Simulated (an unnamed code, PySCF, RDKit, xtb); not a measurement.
# Solving CHFGaO, step by step

Task: start from the formula CHFGaO (odd number of electrons), draw up candidate structures, narrow them down in stages, and characterise the one that lies lowest at 298.15 K.

The funnel: GFN2-xTB relaxations, single points with a density functional, relaxations at PBE0-D3(BJ)/def2-SVP, harmonic vibrations, and a last energy at a higher level. All values are calculated.

3 further runs of the same task are left out: 3 set aside as unsound or not needed.

**1. Candidates**

A program enumerates the bonding patterns with one Lewis structure each (two rings at most, one unusual centre or charged pair), with their diastereomers. O–O, O–halogen and N–halogen bonds and N–N–N chains are not drawn. That gives 15 candidates.

c008 O[C][Ga][F]; c176 O=[C](F)[GaH]; c199 [O-][Ga+][CH]F; c422 [O][C@H](F)[Ga]; c460 F[C@@H]1[O][Ga]1; c500 O[C](F)[Ga]; c521 [OH][Ga][C]F; c584 O=[C][GaH][F]; c596 [F][Ga]1[CH][O]1; c666 [F][Ga@@H-]1[C]=[O+]1; c785 [CH][O][Ga][F]; c802 F[C][O][GaH]; c831 F[C]1[O][GaH]1; c877 F[CH][O][Ga]; c986 O=[CH][Ga][F].

Candidates are built by distance geometry, with a force field where one applies, in up to four conformers (letters a to d). 10 starts with atoms placed at random are added, to find patterns that the rules miss.

**2. Cheap relaxation of all starts**

All 25 starts are relaxed the same way. One of them, c692 (atoms placed at random), in full:

Input file start.xyz:

```xyz
5
c692
C      0.216350    -1.212090    -1.128350
F      0.912320     1.325850     0.851470
Ga    -1.085960     0.652680    -0.080450
O      0.465680    -1.674890     0.327240
H     -0.413670    -0.641070    -1.487640
```

Launch:

```
xtb start.xyz --gfn 2 --opt --uhf 1
```

The program printed (excerpt; [...] marks lines left out):

```text
* xtb version 6.7.1
[...]
          :  # basis functions                  23          :
[...]
          :  # electrons                        21          :
[...]
          :  Hamiltonian                  GFN2-xTB          :
[...]
          :  net charge                          0          :
          :  unpaired electrons                  1          :
[...]
   *** convergence criteria satisfied after 149 iterations ***
[...]
   *** GEOMETRY OPTIMIZATION CONVERGED AFTER 46 ITERATIONS ***
[...]
   *** convergence criteria satisfied after 3 iterations ***
[...]
         ::                     SUMMARY                     ::
         :::::::::::::::::::::::::::::::::::::::::::::::::::::
         :: total energy             -12.659298025779 Eh    ::
         :: gradient norm              0.000381336552 Eh/a0 ::
         :: HOMO-LUMO gap              1.378325264737 eV    ::
         ::.................................................::
         :: SCC energy               -12.720171187711 Eh    ::
         :: -> isotropic ES            0.037938538107 Eh    ::
         :: -> anisotropic ES         -0.000768587285 Eh    ::
         :: -> anisotropic XC          0.002914431085 Eh    ::
         :: -> dispersion             -0.002256471363 Eh    ::
         :: repulsion energy           0.060873161932 Eh    ::
         :: add. restraining           0.000000000000 Eh    ::
         :: total charge              -0.000000000000 e     ::
         :::::::::::::::::::::::::::::::::::::::::::::::::::::
[...]
        11        1.0000           -0.3539080              -9.6303 (HOMO)
        12                         -0.3032555              -8.2520 (LUMO)
[...]
     #   Z          covCN         q      C6AA      α(0)
     1   6 C        1.779     0.102    28.697     8.660
     2   9 F        0.688    -0.405    13.597     4.354
     3  31 Ga       0.972     0.302   317.332    45.512
     4   8 O        1.138    -0.136    16.931     5.524
     5   1 H        0.923     0.136     1.488     1.908
[...]
     #   Z sym  total        # sym  WBO       # sym  WBO       # sym  WBO
 ---------------------------------------------------------------------------
     1   6 C    3.207 --     4 O    2.148     5 H    0.914     3 Ga   0.134
     2   9 F    1.069 --     3 Ga   1.046
     3  31 Ga   1.530 --     2 F    1.046     4 O    0.325     1 C    0.134
     4   8 O    2.516 --     1 C    2.148     3 Ga   0.325
     5   1 H    0.973 --     1 C    0.914
 ---------------------------------------------------------------------------
[...]
molecular dipole:
                 x           y           z       tot (Debye)
 q only:       -0.286      -0.819       0.096
   full:       -0.166      -0.642       0.416       1.991
molecular quadrupole (traceless):
[...]
          | TOTAL ENERGY              -12.659298025779 Eh   |
          | GRADIENT NORM               0.000381336552 Eh/α |
          | HOMO-LUMO GAP               1.378325264737 eV   |
           -------------------------------------------------
[...]
```

**3. What the search left**

25 of the 25 relaxations converged; 11 ended on a minimum already found. 14 distinct structures remain:

| label | start | SMILES after | spin | energy (kcal/mol) | note |
| --- | --- | --- | --- | --- | --- |
| c785a | drawn and random | [CH][O].[F][Ga] ‡ | doublet | -1.9 | fell apart |
| c986a | drawn and random | O=[CH][Ga][F] | doublet | 0.0 |  |
| c877a | drawn and random | F[CH][O][Ga] | doublet | 0.7 |  |
| c176a | drawn | O=[C][GaH][F] | doublet | 20.8 | bonds changed |
| c643 | random and drawn | O=[C][GaH][F] | doublet | 21.0 |  |
| c802a | drawn | [C][O].[F][GaH] ‡ | doublet | 26.0 | fell apart |
| c473 | random | [C][O].[F][GaH] ‡ | doublet | 26.4 | fell apart |
| c008a | drawn and random | [C][OH].[F][Ga] ‡ | doublet | 32.8 | fell apart |
| c500a | drawn | O[C](F)[Ga] | doublet | 45.8 |  |
| c831a | drawn | O=[C](F)[GaH] | doublet | 54.5 | bonds changed |
| c521a | drawn | [OH][Ga][C]F | doublet | 61.7 |  |
| c199a | drawn | [O][Ga][CH][F] ‡ | doublet | 71.6 |  |
| c619 | random | [CH][Ga][O]F | doublet | 147.0 |  |
| c464 | random | [CH][Ga][O]F | doublet | 147.0 |  |

‡ marks the bonded skeleton alone, with all bonds drawn single: no Lewis structure was assigned that passes a check against the bond lengths.

GFN2-xTB has no spin polarisation, so it can't rank spin states and is rough for open shells.

**4. Screening with a density functional**

A choice of the minima (the low ones first, few conformers of a pattern, up to a cap) and the lowest that fell apart get a single point at r2SCAN-D4/def2-SVP on the tight-binding geometry, and one at HF/STO-3G for comparison. The first, c986a:

Input file input.yaml:

```yaml
crystal:
  periodic: [false, false, false]
  atoms:
    - {symbol: C, position_ang: [-0.342161, 0.845097, 0.524967]}
    - {symbol: F, position_ang: [-3.093250, 0.356920, 1.271946]}
    - {symbol: Ga, position_ang: [-1.673050, 0.169860, 2.381565]}
    - {symbol: O, position_ang: [0.753769, 0.414367, 0.406641]}
    - {symbol: H, position_ang: [-0.939695, 1.265130, -0.304573]}
basis:
  gaussian:
    orbitals: def2-SVP
magnetization:
  spin_polarized: true
  initial_magnetization: 1
hamiltonian:
  xc: r2scan
  dispersion: d4
scf:
  lower_state_search: off
```

Launch:

```
dft run input.yaml --threads 1 --pin off --max-ram 2610MiB --events-out events.jsonl --progress --plain --runs-dir runs
```

The program printed (excerpt; [...] marks lines left out):

```text
Warning: RAYON_NUM_THREADS=1 ignored (pool sized by the plan → 1); use --threads N
Functional definition: r2SCAN
  name "r2SCAN"
[...]
862 factors; their error is unknown
[...]
mean field -58180.35874271 eV, -2138.0887477311 hartree, gradient 3.0e-6 eV, S^2 0.761774; 0 other end points of the search recorded, 0 dependent functions left out
reference -58180.35875490 eV, -2138.0887481789 hartree; 28, 27 occupied and 51, 52 virtual orbitals, 862 factors
Total energy: -58180.37874390 eV, -2138.0894827613 hartree
Checks for a lower state left out: stability, starts, cluster_reference, orbital_swaps, neighbouring_geometries, increment
```

It took 6.6 s on 1 thread of Intel Xeon at 2.50GHz (Skylake/Cascade Lake), shared host.

Relative energies in kcal/mol, each column from its lowest structure that stays in one piece:

| label | SMILES | spin | GFN2-xTB | HF/STO-3G | r2SCAN-D4/def2-SVP |
| --- | --- | --- | --- | --- | --- |
| c986a | O=[CH][Ga][F] | doublet | 0.0 | 14.0 | 0.0 |
| c785a | [CH][O].[F][Ga] ‡ | doublet | -1.9 | 29.7 | 5.0 |
| c877a | F[CH][O][Ga] | doublet | 0.7 | 0.0 | 5.6 |
| c643 | O=[C][GaH][F] | doublet | 21.0 | 29.7 | 6.0 |
| c176a | O=[C][GaH][F] | doublet | 20.8 | 35.9 | 8.8 |

‡ marks the bonded skeleton alone, with all bonds drawn single: no Lewis structure was assigned that passes a check against the bond lengths.

**5. Third filter: density-functional geometries**

4 candidates are relaxed at PBE0-D3(BJ)/def2-SVP (chosen among the lowest in one piece). The first, c986a:

input.yaml, as its differences from that of step 4:

```diff
@@ -11,2 +11,5 @@
     orbitals: def2-SVP
+hamiltonian:
+  xc: {name: PBE0}
+  dispersion: d3bj
 magnetization:
@@ -14,6 +17,3 @@
   initial_magnetization: 1
-hamiltonian:
-  xc: r2scan
-  dispersion: d4
-scf:
-  lower_state_search: off
+relax:
+  f_tol: 0.003
```

Launch:

```
dft run input.yaml --threads 1 --pin off --max-ram 2610MiB --events-out events.jsonl --progress --plain --runs-dir runs
```

The program printed (excerpt; [...] marks lines left out):

```text
Warning: RAYON_NUM_THREADS=1 ignored (pool sized by the plan → 1); use --threads N
[...]
Functional definition: PBE0
  name "PBE0"
[...]
832 factors; integrals over basis functions are off by at most 2.7e-4 eV
[...]
mean field -58170.36766745 eV, -2137.7215824874 hartree, gradient 8.9e-5 eV, S^2 0.762336; 0 other end points of the search recorded, 0 dependent functions left out
[...]
reference -58170.36769096 eV, -2137.7215833513 hartree; 28, 27 occupied and 51, 52 virtual orbitals, 832 factors
relax step   1: F+E_penalty+E_count = -58170.43643121 eV  Δ(F+E_penalty+E_count) = +0.000e0 eV  max|allowed force component| = 9.905e-1 eV/Å  Δτ_max = 0.0000 Å  (34 SCF iters, accepted)
[...]
relax step   5: F+E_penalty+E_count = -58170.53828082 eV  Δ(F+E_penalty+E_count) = -1.060e-2 eV  max|allowed force component| = 4.065e-1 eV/Å  Δτ_max = 0.0526 Å  (40 SCF iters, accepted)
[...]
832 factors; integrals over basis functions are off by at most 2.7e-4 eV
mean field -58170.47580870 eV, -2137.7255566051 hartree, gradient 2.5e-5 eV, S^2 0.759912; 1 other end points of the search recorded, 0 dependent functions left out
[...]
reference -58170.47583225 eV, -2137.7255574706 hartree; 28, 27 occupied and 51, 52 virtual orbitals, 832 factors
Total energy: -58170.54322869 eV, -2137.7280342441 hartree
Atom 0 at    -0.331596     0.705050     0.522216 Å, force    -0.000148     0.000409    -0.000104 eV/Å
Atom 1 at    -3.196329     0.524127     1.415163 Å, force     0.001315    -0.000447     0.000788 eV/Å
Atom 2 at    -1.653526     0.055312     2.175798 Å, force    -0.001239     0.000363    -0.000767 eV/Å
Atom 3 at     0.846842     0.630961     0.479193 Å, force     0.000948    -0.000491     0.000614 eV/Å
Atom 4 at    -0.959777     1.135925    -0.311824 Å, force    -0.000875     0.000166    -0.000531 eV/Å
Dipole moment:     0.165803    -0.011685    -0.002663 e Å
```

It took 2.6 min on 1 thread of Intel Xeon at 2.50GHz (Skylake/Cascade Lake), shared host.

Energy change by step (eV): 0.0000, 0.0505, -0.0588, -0.0912, -0.1018, -0.1043, -0.1044, -0.1049, -0.1059, -0.0991, -0.1062, -0.1063, -0.1064, -0.1067, -0.1068, -0.1068, -0.1068, -0.1068.

After the run. Bond lengths: C1–Ga3 2.214 Å, F2–Ga3 1.783 Å, C1–O4 1.182 Å, C1–H5 1.130 Å. Angles: C1–Ga3–F2 96.9°, Ga3–C1–O4 127.2°, Ga3–C1–H5 109.3°, O4–C1–H5 123.5°.

**6. Ranking at PBE0-D3(BJ)/def2-SVP**

| label | spin | r2SCAN-D4/def2-SVP (kcal/mol) | PBE0-D3(BJ)/def2-SVP, relaxed (kcal/mol) | time | note |
| --- | --- | --- | --- | --- | --- |
| c176a | doublet | 8.8 | 0.0 | 2.6 min | same minimum as c643 |
| c643 | doublet | 6.0 | 0.0 | 2.9 min |  |
| c986a | doublet | 0.0 | 0.5 | 2.6 min |  |
| c877a | doublet | 5.6 | 4.1 | 2.2 min |  |

c176a: Bond lengths: C1–Ga3 2.020 Å, F2–Ga3 1.759 Å, C1–O4 1.149 Å, Ga3–H5 1.557 Å. Angles: C1–Ga3–F2 107.1°, Ga3–C1–O4 152.4°, C1–Ga3–H5 118.5°, F2–Ga3–H5 121.2°.

c643: Bond lengths: C1–Ga3 2.019 Å, F2–Ga3 1.759 Å, C1–O4 1.149 Å, Ga3–H5 1.557 Å. Angles: C1–Ga3–F2 107.2°, Ga3–C1–O4 152.4°, C1–Ga3–H5 118.5°, F2–Ga3–H5 121.2°.

c986a: Bond lengths: C1–Ga3 2.214 Å, F2–Ga3 1.783 Å, C1–O4 1.182 Å, C1–H5 1.130 Å. Angles: C1–Ga3–F2 96.9°, Ga3–C1–O4 127.2°, Ga3–C1–H5 109.3°, O4–C1–H5 123.5°.

c877a: Bond lengths: C1–F2 1.354 Å, C1–O4 1.302 Å, Ga3–O4 1.871 Å, C1–H5 1.101 Å. Angles: F2–C1–O4 114.5°, C1–O4–Ga3 136.3°, F2–C1–H5 112.2°, O4–C1–H5 118.9°.

**7. Vibrations and thermal terms**

The lowest few in one piece go on as finalists. Harmonic vibrations at PBE0-D3(BJ)/def2-SVP test each finalist and give the zero-point energy and the thermal terms. The first, c643:

Input file input.yaml:

```yaml
crystal:
  periodic: [false, false, false]
  atoms:
    - {symbol: C, position_ang: [-1.071294, -0.435189, -0.035597]}
    - {symbol: F, position_ang: [0.595899, 1.994051, -0.802121]}
    - {symbol: Ga, position_ang: [0.779244, 0.361544, -0.172858]}
    - {symbol: O, position_ang: [-1.912663, -1.126167, -0.404019]}
    - {symbol: H, position_ang: [1.810342, 0.041281, 0.948467]}
basis:
  gaussian:
    orbitals: def2-SVP
hamiltonian:
  xc: pbe0
  dispersion: d3bj
magnetization:
  spin_polarized: true
  initial_magnetization: 1
phonons: {}
scf:
  lower_state_search: off
```

Launch:

```
dft run input.yaml --threads 1 --pin off --max-ram 2610MiB --events-out events.jsonl --progress --plain --runs-dir runs
```

The program printed (excerpt; [...] marks lines left out):

```text
Warning: RAYON_NUM_THREADS=1 ignored (pool sized by the plan → 1); use --threads N
Functional definition: PBE0
  name "PBE0"
[...]
834 factors; integrals over basis functions are off by at most 2.9e-4 eV
[...]
mean field -58170.50413142 eV, -2137.7265974458 hartree, gradient 5.6e-6 eV, S^2 0.753661; 0 other end points of the search recorded, 0 dependent functions left out
[...]
reference -58170.50415759 eV, -2137.7265984076 hartree; 28, 27 occupied and 51, 52 virtual orbitals, 834 factors
[...]
834 factors; integrals over basis functions are off by at most 3.0e-4 eV
mean field -58170.50392644 eV, -2137.7265899131 hartree, gradient 1.9e-6 eV, S^2 0.753652; 0 other end points of the search recorded, 0 dependent functions left out
[...]
reference -58170.50395261 eV, -2137.7265908747 hartree; 28, 27 occupied and 51, 52 virtual orbitals, 834 factors
[...]
834 factors; integrals over basis functions are off by at most 2.9e-4 eV
[...]
reference -58170.50413043 eV, -2137.7265974095 hartree; 28, 27 occupied and 51, 52 virtual orbitals, 834 factors
Total energy: -58170.56359847 eV, -2137.7287828195 hartree
Atom 0 at    -1.071294    -0.435189    -0.035597 Å, force    -0.002235    -0.001020    -0.000396 eV/Å
Atom 1 at     0.595899     1.994051    -0.802121 Å, force     0.000125    -0.000914     0.000528 eV/Å
Atom 2 at     0.779244     0.361544    -0.172858 Å, force     0.000312     0.000728    -0.000733 eV/Å
Atom 3 at    -1.912663    -1.126167    -0.404019 Å, force     0.001653     0.001026     0.000500 eV/Å
Atom 4 at     1.810342     0.041281     0.948467 Å, force     0.000145     0.000180     0.000102 eV/Å
Dipole moment:     0.066292    -0.399066     0.130482 e Å
Vibrations: 100.62 219.59 283.30 294.19 441.09 556.22 694.72 2005.54 2084.31 cm⁻¹, zero-point energy 0.414081 eV
Checks for a lower state left out: stability, starts, cluster_reference, orbital_swaps, neighbouring_geometries, increment
```

It took 2.6 min on 1 thread of Intel Xeon at 2.50GHz (Skylake/Cascade Lake), shared host.

**8. Thermal terms of the finalists**

At 298.15 K and 1 atm, ideal gas, rigid rotor and harmonic oscillator:

| label | SMILES | spin | point group | lowest mode (cm⁻¹) | zero-point (kcal/mol) | G − E (kcal/mol) |
| --- | --- | --- | --- | --- | --- | --- |
| c643 | O=[C][GaH][F] | doublet | C1 | 101 | 9.5 | -9.9 |
| c986a | O=[CH][Ga][F] | doublet | Cs | 43 | 11.3 | -8.5 |
| c877a | F[CH][O][Ga] | doublet | C1 | 55 | 12.9 | -6.5 |

Chiral structures get −RT ln 2 for their mirror image.

**9. Last filter: a higher level**

Each finalist gets a single point at CCSD(T)/def2-SVP + MP2/def2-TZVPP - MP2/def2-SVP.

c643, CCSD(T)/def2-SVP:

input.yaml, as its differences from that of step 7:

```diff
@@ -9,12 +9,5 @@
 basis:
-  gaussian:
-    orbitals: def2-SVP
-hamiltonian:
-  xc: pbe0
-  dispersion: d3bj
-magnetization:
-  spin_polarized: true
-  initial_magnetization: 1
-phonons: {}
-scf:
-  lower_state_search: off
+  gaussian: {orbitals: def2-SVP}
+magnetization: {spin_polarized: true, initial_magnetization: 1}
+correlation: {method: ccsd_t, frozen_orbitals: {C: 1, H: 0, O: 1, Ga: 9, F: 1}}
+scf: {omitted_lower_state_checks: [cluster_reference]}
```

Launch:

```
dft run input.yaml --threads 1 --pin off --max-ram 2610MiB --events-out events.jsonl --progress --plain --runs-dir runs
```

The program printed (excerpt; [...] marks lines left out):

```text
Warning: RAYON_NUM_THREADS=1 ignored (pool sized by the plan → 1); use --threads N
Functional definition: HF
  name "HF"
[...]
771 factors; integrals over basis functions are off by at most 8.4e-4 eV
[...]
mean field -58112.01315367 eV, -2135.5770936603 hartree, gradient 2.8e-6 eV, S^2 0.769133; 0 other end points of the search recorded, 0 dependent functions left out
12 core orbitals not correlated: weight in the atoms' cores, before any rotation towards them, 1.000 or more for the frozen orbitals, at most 0.000 for the correlated occupied ones
reference -58112.01315367 eV, -2135.5770936603 hartree; 16, 15 occupied and 51, 52 virtual orbitals, 771 factors
second order -18.67901075 eV of doubles, -0.00000000 eV of singles
cycle   1  -17.93671916 eV  change    7.4e-1 eV  update   1.4e-1
[...]
cycle  15  -18.74610271 eV  change   -1.9e-5 eV  update   1.5e-5
perturbative correction -0.59181506 eV, -0.0217488024 hartree
Total energy: -58131.35107144 eV, -2136.2877490306 hartree
Checks for a lower state left out: cluster_reference
```

Run time: 55 s. Hardware: 1 thread of Intel Xeon at 2.50GHz (Skylake/Cascade Lake), shared host.

**10. c643 at MP2/def2-TZVPP**

Input file input.yaml:

```yaml
basis:
  gaussian:
    orbitals: def2-TZVPP
crystal:
  periodic: [false, false, false]
  atoms:
    - {symbol: C, position_ang: [-1.071294, -0.435189, -0.035597]}
    - {symbol: F, position_ang: [0.595899, 1.994051, -0.802121]}
    - {symbol: Ga, position_ang: [0.779244, 0.361544, -0.172858]}
    - {symbol: O, position_ang: [-1.912663, -1.126167, -0.404019]}
    - {symbol: H, position_ang: [1.810342, 0.041281, 0.948467]}
total_charge: 0
magnetization:
  spin_polarized: true
  initial_magnetization: 1
correlation:
  method: mp2
  frozen_orbitals: {C: 1, H: 0, O: 1, Ga: 9, F: 1}
```

Launch:

```
dft run input.yaml --threads 1 --pin off --max-ram 2610MiB --events-out events.jsonl --progress --plain --runs-dir runs
```

The program printed:

```text
Warning: RAYON_NUM_THREADS=1 ignored (pool sized by the plan → 1); use --threads N
Functional definition: HF
  name "HF"
  exchange = exact_x
  correlation = 0
1011 factors; integrals over basis functions are off by at most 8.1e-4 eV
mean field evaluation 1: about -58122.4037 eV, gradient 3.0e1 eV
mean field evaluation 2: about -58122.4095 eV, gradient 3.0e1 eV
mean field evaluation 4: about -58125.9904 eV, gradient 2.7e0 eV
mean field evaluation 8: about -58126.0838 eV, gradient 2.9e-1 eV
mean field -58126.08936004 eV, -2136.0943847030 hartree, gradient 3.1e-6 eV, S^2 0.770615; 0 other end points of the search recorded, 0 dependent functions left out
12 core orbitals not correlated: weight in the atoms' cores, before any rotation towards them, 1.000 or more for the frozen orbitals, at most 0.000 for the correlated occupied ones
reference -58126.08936004 eV, -2136.0943847030 hartree; 16, 15 occupied and 127, 128 virtual orbitals, 1011 factors
second order -22.64875623 eV of doubles, -0.00000000 eV of singles
Total energy: -58148.73811627 eV, -2136.9267111427 hartree
```

Run time: 20 s. Hardware: 1 thread of Intel Xeon at 2.50GHz (Skylake/Cascade Lake), shared host.

**11. c986a at CCSD(T)/def2-SVP**

Input file input.yaml:

```yaml
crystal:
  periodic: [false, false, false]
  atoms:
    - {symbol: C, position_ang: [-0.331596, 0.705050, 0.522216]}
    - {symbol: F, position_ang: [-3.196329, 0.524127, 1.415163]}
    - {symbol: Ga, position_ang: [-1.653526, 0.055312, 2.175798]}
    - {symbol: O, position_ang: [0.846842, 0.630961, 0.479193]}
    - {symbol: H, position_ang: [-0.959777, 1.135925, -0.311824]}
basis:
  gaussian:
    orbitals: def2-SVP
correlation:
  method: ccsd_t
  frozen_orbitals: {C: 1, H: 0, O: 1, Ga: 9, F: 1}
magnetization:
  spin_polarized: true
  initial_magnetization: 1
scf:
  omitted_lower_state_checks: [cluster_reference]
```

Launch:

```
dft run input.yaml --threads 1 --pin off --max-ram 2610MiB --events-out events.jsonl --progress --plain --runs-dir runs
```

The program printed (excerpt; [...] marks lines left out):

```text
Warning: RAYON_NUM_THREADS=1 ignored (pool sized by the plan → 1); use --threads N
Functional definition: HF
  name "HF"
[...]
773 factors; integrals over basis functions are off by at most 1.1e-3 eV
[...]
mean field -58111.77165905 eV, -2135.5682188965 hartree, gradient 2.4e-6 eV, S^2 0.815768; 2 other end points of the search recorded, 0 dependent functions left out
12 core orbitals not correlated: weight in the atoms' cores, before any rotation towards them, 1.000 or more for the frozen orbitals, at most 0.000 for the correlated occupied ones
reference -58111.77165905 eV, -2135.5682188965 hartree; 16, 15 occupied and 51, 52 virtual orbitals, 773 factors
second order -18.54613724 eV of doubles, -0.00000000 eV of singles
cycle   1  -17.89515342 eV  change    6.5e-1 eV  update   1.4e-1
[...]
cycle  13  -18.74633915 eV  change    1.7e-5 eV  update   2.4e-5
perturbative correction -0.59977929 eV, -0.0220414825 hartree
Total energy: -58131.11777750 eV, -2136.2791756362 hartree
Checks for a lower state left out: cluster_reference
```

It took 54 s on 1 thread of Intel Xeon at 2.50GHz (Skylake/Cascade Lake), shared host.

[end of part 1 of 2]
